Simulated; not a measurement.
# SiC5: what a guessed cell relaxes into, part 3 of 3

Aim: relax a trial structure of SiC5 and see where it ends.

DFT PBE, scalar-relativistic, plane waves, PAW. The steps go on from the part before.

## (8) Variant: ecutwfc 18.4 Ry, ecutrho_ratio 6

Input file input.yaml:

```yaml
crystal:
  lattice:
    - [4.1893245995, 0.0, 0.0]
    - [0.0, 4.1893245995, 0.0]
    - [0.0, 0.0, 2.9105366012]
  atoms:
    - { symbol: Si, position: [0.5, 0.5, 0.0] }
    - { symbol: C, position: [0.8138676221, 0.8138676221, 0.5] }
    - { symbol: C, position: [0.1861323779, 0.1861323779, 0.5] }
    - { symbol: C, position: [0.1861323779, 0.8138676221, 0.5] }
    - { symbol: C, position: [0.8138676221, 0.1861323779, 0.5] }
    - { symbol: C, position: [0.0, 0.0, 0.0] }
basis:
  ecutwfc: "18.4 Ry"
  ecutrho_ratio: 6
kpoints:
  mp_grid: { grid: [10, 10, 12] }
hamiltonian:
  xc: pbe
scf:
  occupations: { method: gaussian, width: 0.1 }
output:
  forces: true
  eigenvalues: true
  stress: true
```

Started as:

```sh
$ dft run input.yaml --threads 1 --pin off --max-ram 2560MiB --backend cpu --events-out ev --progress --plain --runs-dir out
```

The log of the run (excerpt; [...] marks lines left out):

```text
Warning: basis.ecutwfc = 250.34475346308957 eV is below the records' recommended 420 eV, and the density's cutoff is lower with it unless basis.ecutrho_ratio is high enough to keep the records' density cutoff: compare with a run at a higher cutoff
Warning: basis.ecutrho_ratio = 6 (ecutrho = 1502.0685207785375 eV) is below the records' recommended 1680 eV
Warning: RAYON_NUM_THREADS=1 ignored (pool sized by the plan → 1); use --threads N
[...]
Pseudopotentials: kind: paw
Pseudopotential: Si, paw, valence charge 4, recommended cutoff 420 eV (normal), Si.paw
[...]
  atom   3  C      0.24451183     0.24451183     0.00000000
  atom   4  C      0.24451183    -0.24451183     0.00000000
  atom   5  C     -0.24451183     0.24451183    -0.00000000
  atom   6  C      0.00000000    -0.00000000     0.00000000
[...]
--- Stress (GPa, compression-positive) ---
        2.953223       0.000000      -0.000000
        0.000000       2.953223      -0.000000
       -0.000000      -0.000000      -2.560466
  P = ⅓ Tr σ = 1.1153 GPa (11.153 kbar)
--- Band table (eV; the first three rows and the last of 147) ---
  k-point 0: bands = ["-11.3740", "-2.5933", "-2.5933", "-1.4107", "1.4721", "2.3792", "5.7944", "5.7944", "6.1582", "6.2450", "10.2759", "10.2759", "10.7969", "12.0483", "12.0483", "14.0581", "15.2900", "16.7445"]
[...]
```

Wall time 5 s (1 thread of Intel Xeon Platinum 8259CL at 2.50GHz (Skylake/Cascade Lake), shared host); peak memory 0.38 GiB.

```csv
run,ending,energy change,pressure (GPa),gap (eV),force (eV/Å),cycles,time
step 7,converged,0,0.0,0.00,0.00,-,2.5 min
variant,converged,+339.2 meV/atom,1.1,0.00,0.35,7,5 s
```

Changing the cutoff and numerical grids moves the energy by +339.2 meV/atom, and the pressure goes from 0.0 to 1.1 GPa and the largest force goes from 0.00 to 0.35 eV/Å. The log warns that the cutoff is under what these potentials recommend, so the shift holds truncation error. These settings are too coarse to quote as the system's properties.

## (9) Summary of results

This closing draws on all 3 parts. Changes of volume or cell count from the first structure of part 1.

| quantity | value |
| --- | --- |
| symmetry at the end (tolerance 0.05 Å) | space group P4/mmm (No. 123) |
| conventional cell | a = 4.189 Å, b = 4.189 Å, c = 2.911 Å, α = 90.00°, β = 90.00°, γ = 90.00° |
| volume | 8.51 Å³/atom |
| energy over the elements | +2.41 eV/atom |
| gap on the mesh | none (metal) |

What this shows: The space group P4/mmm (No. 123) is kept, and the volume per atom shrinks by 46.0 % from the first guess. With a positive formation energy it can't be a ground state. No finished test with a distortion of lower symmetry is shown, so the end may be a saddle point. Other magnetic orders were not searched.
